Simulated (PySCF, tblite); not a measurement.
# C4H5BCl2O: geometry, infrared bands and NMR shifts

Wanted: the infrared bands and NMR shifts of C4H5BCl2O (`O=CC/C=C\B(Cl)Cl`), by calculation.

Computed with tblite 0.8.0 and PySCF 2.14.0, with density-fitted response routines of our own, on a single molecule in the gas phase. Atoms count from 0, in the outputs and in this text.

### 1 The molecule as given

13 atoms, charge 0, multiplicity 1; geometry from: force field or distance geometry start.

Bonds of the start (Å): O0–C1 1.23, C1–C2 1.48, C2–C3 1.52, C3–C4 1.34, C4–B5 1.59, B5–Cl6 1.85, B5–Cl7 1.84, C1–H8 1.09, C2–H9 1.11, C2–H10 1.11, C3–H11 1.08, C4–H12 1.09.

### 2 Geometry optimisation with GFN2-xTB

Job settings and geometry (Å):

```
{"job": {"kind": "relax", "xc": "GFN2-xTB", "basis": "xTB"}, "charge": 0, "multiplicity": 1}
O      2.628800    -0.606900     1.310000
C      2.172600    -0.856300     0.192600
C      0.723800    -0.710300    -0.082100
C      0.305400     0.750400    -0.059600
C     -0.946900     1.191700    -0.247400
B     -2.247600     0.341100    -0.574600
Cl    -2.269900    -1.492100    -0.784500
Cl    -3.831100     1.247600    -0.778000
H      2.854300    -1.214500    -0.573400
H      0.507100    -1.120700    -1.091700
H      0.138800    -1.282200     0.672000
H      1.067500     1.485100     0.156100
H     -1.107400     2.267600    -0.185800
```

Command:

```console
> OMP_NUM_THREADS=1 python probes_run.py task.json out
```

This one command runs all jobs of the session in turn.

Log:

```text
step      E/eV     max force
  0    -694.02740    3.317
  1    -694.14854    3.924
  2    -694.30739    1.120
  3    -694.38615    0.457
  4    -694.39896    0.354
  5    -694.40503    0.243
  6    -694.40716    0.144
  7    -694.40798    0.099
  8    -694.40842    0.056
  9    -694.40890    0.087
 10    -694.40946    0.119
 11    -694.40996    0.100
 12    -694.41037    0.050
 13    -694.41071    0.061
 14    -694.41099    0.059
 15    -694.41124    0.049
 16    -694.41150    0.068
 17    -694.41185    0.079
 18    -694.41230    0.097
 19    -694.41284    0.098
 20    -694.41340    0.078
 21    -694.41398    0.065
 22    -694.41456    0.070
 23    -694.41518    0.086
 24    -694.41589    0.099
 25    -694.41683    0.119
 26    -694.41811    0.148
 27    -694.41974    0.155
 28    -694.42173    0.171
 29    -694.42438    0.235
 30    -694.41768    1.056
 31    -694.42960    0.256
 32    -694.43243    0.195
 33    -694.43233    1.371
 34    -694.44373    0.129
 35    -694.44766    0.141
 36    -694.43012    1.865
 37    -694.45507    0.161
 38    -694.45939    0.228
 39    -694.45224    1.643
 40    -694.47014    0.214
 41    -694.47378    0.243
 42    -694.47836    0.635
 43    -694.48115    0.268
 44    -694.48395    0.115
 45    -694.48966    0.114
 46    -694.49344    0.640
 47    -694.49917    0.116
 48    -694.50225    0.128
 49    -694.50538    0.260
 50    -694.50743    0.131
 51    -694.50968    0.104
 52    -694.51088    0.094
 53    -694.51186    0.179
 54    -694.51300    0.179
 55    -694.51472    0.135
 56    -694.51527    0.059
 57    -694.51565    0.071
 58    -694.51579    0.050
 59    -694.51593    0.026
 60    -694.51609    0.032
 61    -694.51616    0.035
 62    -694.51628    0.032
 63    -694.51640    0.025
 64    -694.51649    0.013
 65    -694.51653    0.013
 66    -694.51656    0.012
 67    -694.51659    0.015
 68    -694.51664    0.029
 69    -694.51670    0.039
 70    -694.51675    0.039
 71    -694.51682    0.029
 72    -694.51690    0.024
 73    -694.51700    0.024
 74    -694.51710    0.040
 75    -694.51719    0.046
 76    -694.51727    0.039
 77    -694.51734    0.027
 78    -694.51740    0.021
 79    -694.51746    0.020
 80    -694.51750    0.021
 81    -694.51754    0.021
 82    -694.51760    0.024
 83    -694.51769    0.029
 84    -694.51781    0.034
 85    -694.51791    0.024
 86    -694.51797    0.022
 87    -694.51801    0.025
 88    -694.51806    0.028
 89    -694.51813    0.022
 90    -694.51820    0.015
 91    -694.51824    0.010
 92    -694.51825    0.008
```

Hardware: 1 thread of Arm Neoverse N1, shared host.

Relaxation path: (not every step is listed)

```
step  energy from step 0 (eV)  largest force (eV/Å)
   0                   0.0000                3.3175
   1                  -0.1211                3.9243
   2                  -0.2800                1.1197
   3                  -0.3588                0.4571
   4                  -0.3716                0.3535
   5                  -0.3776                0.2434
   6                  -0.3798                0.1444
   7                  -0.3806                0.0994
   8                  -0.3810                0.0561
  15                  -0.3838                0.0490
  22                  -0.3872                0.0697
  29                  -0.3970                0.2351
  36                  -0.4027                1.8647
  43                  -0.4538                0.2685
  50                  -0.4800                0.1315
  57                  -0.4883                0.0709
  64                  -0.4891                0.0135
  71                  -0.4894                0.0291
  78                  -0.4900                0.0215
  85                  -0.4905                0.0242
  87                  -0.4906                0.0247
  88                  -0.4907                0.0282
  89                  -0.4907                0.0217
  90                  -0.4908                0.0152
  91                  -0.4908                0.0105
  92                  -0.4909                0.0077
```

Distances of close pairs at the start and the end, largest changes first:

```
  bond  before (Å)  after (Å)  change (Å)
B5–Cl6       1.845      1.726      -0.119
B5–Cl7       1.836      1.726      -0.110
 C4–B5       1.588      1.545      -0.043
 O0–C1       1.232      1.197      -0.036
 C2–C3       1.520      1.491      -0.029
 C1–C2       1.482      1.506      +0.024
 C1–H8       1.086      1.107      +0.021
C2–H10       1.113      1.095      -0.018
```

The next job starts from the end point, and lists it.

### 3 Vibrational analysis with GFN2-xTB

Job settings and geometry (Å):

```
{"job": {"kind": "ir", "xc": "GFN2-xTB", "basis": "xTB"}, "charge": 0, "multiplicity": 1}
O      2.933340     0.055511     0.525680
C      2.203146    -0.820271     0.162319
C      0.727436    -0.684796    -0.103551
C      0.225201     0.702417     0.112101
C     -1.015873     1.149982    -0.121923
B     -2.238463     0.374292    -0.662137
Cl    -2.215071    -1.310181    -1.037812
Cl    -3.723954     1.216668    -0.912906
H      2.580457    -1.846235    -0.015246
H      0.529658    -1.023272    -1.124859
H      0.199700    -1.393388     0.543041
H      0.978432     1.381559     0.495296
H     -1.188398     2.198200     0.093534
```

Log:

```text
mode    cm-1     km/mol
  1      22.6      2.81
  2      48.6      9.57
  3     105.1      5.40
  4     125.8      0.57
  5     182.9      4.33
  6     209.4      1.14
  7     237.0      0.36
  8     264.5      5.72
  9     467.8      1.75
 10     469.5      2.53
 11     581.7      3.91
 12     644.0     59.82
 13     695.0      7.91
 14     775.4    150.86
 15     788.8     12.15
 16     949.6      1.37
 17     957.5      1.01
 18     979.4      2.65
 19    1008.9    158.95
 20    1097.0     39.81
 21    1113.0      6.37
 22    1236.5     49.01
 23    1273.7     26.85
 24    1354.2      3.26
 25    1375.7     10.95
 26    1386.8     54.61
 27    1636.7    183.38
 28    1796.0    320.94
 29    2768.3    131.56
 30    2934.2      1.22
 31    2965.5      4.93
 32    3038.6      2.04
 33    3051.6     23.58
```

Hardware: 1 thread of Arm Neoverse N1, shared host.

Which atoms move in the most intense modes:

```
cm⁻¹  km/mol                                 atoms
 644    59.8  H11 18 %, H10 18 %, H9 15 %, H8 14 %
 775   150.9                      B5 67 %, C4 14 %
1009   158.9                      B5 43 %, C4 12 %
1236    49.0           H11 48 %, C2 18 %, H12 14 %
1387    54.6   H8 32 %, H9 21 %, H10 21 %, C2 11 %
1637   183.4                      C3 52 %, C4 44 %
1796   320.9                      C1 59 %, O0 39 %
2768   131.6                               H8 94 %
```

### 4 Shielding tensors: PBE0/pcSseg-1

Same as in step 3 but for these lines:

```diff
@@ -1,2 +1,2 @@
-{"job": {"kind": "ir", "xc": "GFN2-xTB", "basis": "xTB"}, "charge": 0, "multiplicity": 1}
+{"job": {"kind": "nmr", "xc": "PBE0", "basis": "pcSseg-1"}, "charge": 0, "multiplicity": 1}
 O      2.933340     0.055511     0.525680
```

With the program's defaults for keys left out, this is: GIAO PBE0/pcSseg-1 NMR shielding, non-relativistic, gas phase.

Log:

```text
coarse grid: 12864 points
cycle   1  E = -1175.1130414871  dE =  1.200e+00  |g| = 7.797e-01  |ddm| = 3.400e+00
cycle   2  E = -1174.7484105299  dE =  3.646e-01  |g| = 1.578e+00  |ddm| = 2.561e+00
cycle   3  E = -1175.2361937419  dE = -4.878e-01  |g| = 1.447e-01  |ddm| = 1.990e+00
cycle   4  E = -1175.2405753757  dE = -4.382e-03  |g| = 5.491e-02  |ddm| = 1.632e-01
cycle   5  E = -1175.2412302550  dE = -6.549e-04  |g| = 1.113e-02  |ddm| = 5.278e-02
cycle   6  E = -1175.2412577332  dE = -2.748e-05  |g| = 4.569e-03  |ddm| = 1.337e-02
cycle   7  E = -1175.2412620366  dE = -4.303e-06  |g| = 2.002e-03  |ddm| = 4.920e-03
final grid: 117600 points
cycle   8  E = -1175.2954707083  dE = -2.275e-05  |g| = 1.188e-02  |ddm| = 2.692e-02
cycle   9  E = -1175.2954063100  dE =  6.440e-05  |g| = 2.183e-02  |ddm| = 2.766e-02
cycle  10  E = -1175.2954976659  dE = -9.136e-05  |g| = 2.145e-03  |ddm| = 1.949e-02
cycle  11  E = -1175.2954985738  dE = -9.079e-07  |g| = 4.769e-04  |ddm| = 2.204e-03
cycle  12  E = -1175.2954986212  dE = -4.739e-08  |g| = 1.620e-04  |ddm| = 5.224e-04
cycle  13  E = -1175.2954986272  dE = -6.057e-09  |g| = 5.161e-05  |ddm| = 1.703e-04
cycle  14  E = -1175.2954986279  dE = -6.976e-10  |g| = 1.154e-05  |ddm| = 5.583e-05
converged SCF energy = -1175.2954986279

GIAO shielding tensors (ppm)
atom      isotropic    diamagn.    paramagn.     s11        s22        s33       span
  0 O     -341.128     400.807    -741.934   -966.223   -454.305    397.145   1363.368
  1 C      -14.197     244.970    -259.167   -110.814    -30.214     98.437    209.251
  2 C      135.715     254.136    -118.421     99.910    143.907    163.326     63.416
  3 C       23.939     256.192    -232.253    -98.288     -0.147    170.253    268.541
  4 C       49.959     256.065    -206.106    -59.498     52.312    157.064    216.562
  5 B       48.739     190.477    -141.738     21.378     37.424     87.416     66.038
  6 Cl     682.747    1148.663    -465.917    448.980    685.822    913.437    464.457
  7 Cl     672.860    1145.992    -473.132    412.223    741.926    864.432    452.209
  8 H       21.642      25.835      -4.193     19.453     20.125     25.349      5.896
  9 H       27.701      31.551      -3.851     24.353     28.712     30.037      5.684
 10 H       27.927      31.569      -3.642     24.913     28.204     30.665      5.752
 11 H       23.485      32.392      -8.908     20.834     21.655     27.966      7.132
 12 H       25.092      30.879      -5.786     22.420     23.103     29.754      7.335
```

Run time: 43 s. Hardware: 1 thread of Arm Neoverse N1, shared host; peak memory 0.79 GiB.

The references, computed at this level on geometries of the same kind, shield at (ppm): 1H TMS 31.72, 13C TMS 186.9, 17O H2O 336.1, 11B BF3·OEt2 100.1, 35Cl HCl 950. Their shielding less the atom's gives the shift. The references are single molecules in the gas phase, so shifts against H2O, NH3, PH3, H3PO4 or CFCl3 are not on the usual liquid scales and can be off by tens of ppm. Atoms listed in one row are averaged.

```
   atoms                              environment  σ (ppm)  δ (ppm)  δ scaled to CDCl3
      C1                 aldehyde carbonyl carbon    -14.2    201.1              194.4
      C3                                alkene CH     23.9    163.0              157.2
      C4                                alkene CH     50.0    137.0              131.8
      C2                  sp3 CH2 α to a carbonyl    135.7     51.2               48.1
      H8  hydrogen on an aldehyde carbonyl carbon    21.64    10.07               9.60
     H11                 hydrogen on an alkene CH    23.48     8.23               7.87
     H12                 hydrogen on an alkene CH    25.09     6.62               6.35
 H9, H10   hydrogen on an sp3 CH2 α to a carbonyl    27.81     3.90               3.79
      O0                          aldehyde oxygen   -341.1    677.2                  –
      B5                  boron bonded to C, 2 Cl     48.7     51.3                  –
Cl6, Cl7                     chlorine bonded to B      678      272                  –
```

The scaled column applies a straight-line fit of computed shieldings to shifts measured in CDCl3, with any fitted terms for Cl, Br or S neighbours (root-mean-square error 0.16 ppm for H, 1.9 ppm for C).

Charges from the same density, by scheme (e):

```
   atoms  Mulliken    IAO  Hirshfeld  ESP fit
      O0     -0.34  -0.38      -0.21    -0.44
      C1      0.27   0.27       0.14     0.45
      C2     -0.31  -0.33      -0.08    -0.15
      C3     -0.14  -0.06       0.00     0.02
      C4     -0.30  -0.31      -0.14    -0.33
      B5      0.49   0.11       0.15     0.30
Cl6, Cl7     -0.19  -0.05      -0.05    -0.14
```

Mayer bond orders: O0–C1 2.04, C1–C2 1.00, C2–C3 1.00, C3–C4 1.88, C4–B5 1.06, B5–Cl6 1.12, B5–Cl7 1.13.

### 5 What came out

| quantity | value |
| --- | --- |
| strongest single infrared mode (GFN2-xTB) | 1796 cm⁻¹, 321 km/mol |
| zero-point energy (GFN2-xTB) | 52.2 kcal/mol |
| 13C shifts against TMS (PBE0/pcSseg-1) | 201.1, 163.0, 137.0, 51.2 ppm |
| 1H shifts against TMS (PBE0/pcSseg-1, means over atoms taken as alike) | 10.07, 8.23, 6.62, 3.90 ppm |
| 17O shifts against H2O (PBE0/pcSseg-1) | 677.2 ppm |
| 11B shifts against BF3·OEt2 (PBE0/pcSseg-1) | 51.3 ppm |
| 35Cl shifts against HCl (PBE0/pcSseg-1, means over atoms taken as alike) | 272 ppm |

What this shows: The optimisation took 92 steps and gained 0.491 eV; among the close pairs (by a distance rule), B5–Cl6 changed most, from 1.845 to 1.726 Å. No mode is imaginary among the 33: a minimum at this level. The strongest single mode, at 1796 cm⁻¹, moves mainly C1 and O0. GFN2-xTB is a fitted tight-binding method: band positions and strengths are rough. Its intensities can rank the bands wrongly. The most deshielded carbon is C1 (aldehyde carbonyl carbon), at 201.1 ppm: low-lying n→π* states of the double bond to the heteroatom give a large paramagnetic term (-259 ppm). The most deshielded hydrogen is H8 (hydrogen on an aldehyde carbonyl carbon), at 10.07 ppm: deshielded by the polar, anisotropic C=O bond. At PBE0/pcSseg-1: Shielding is most anisotropic at O0 (span 1363 ppm, paramagnetic term -742 ppm).
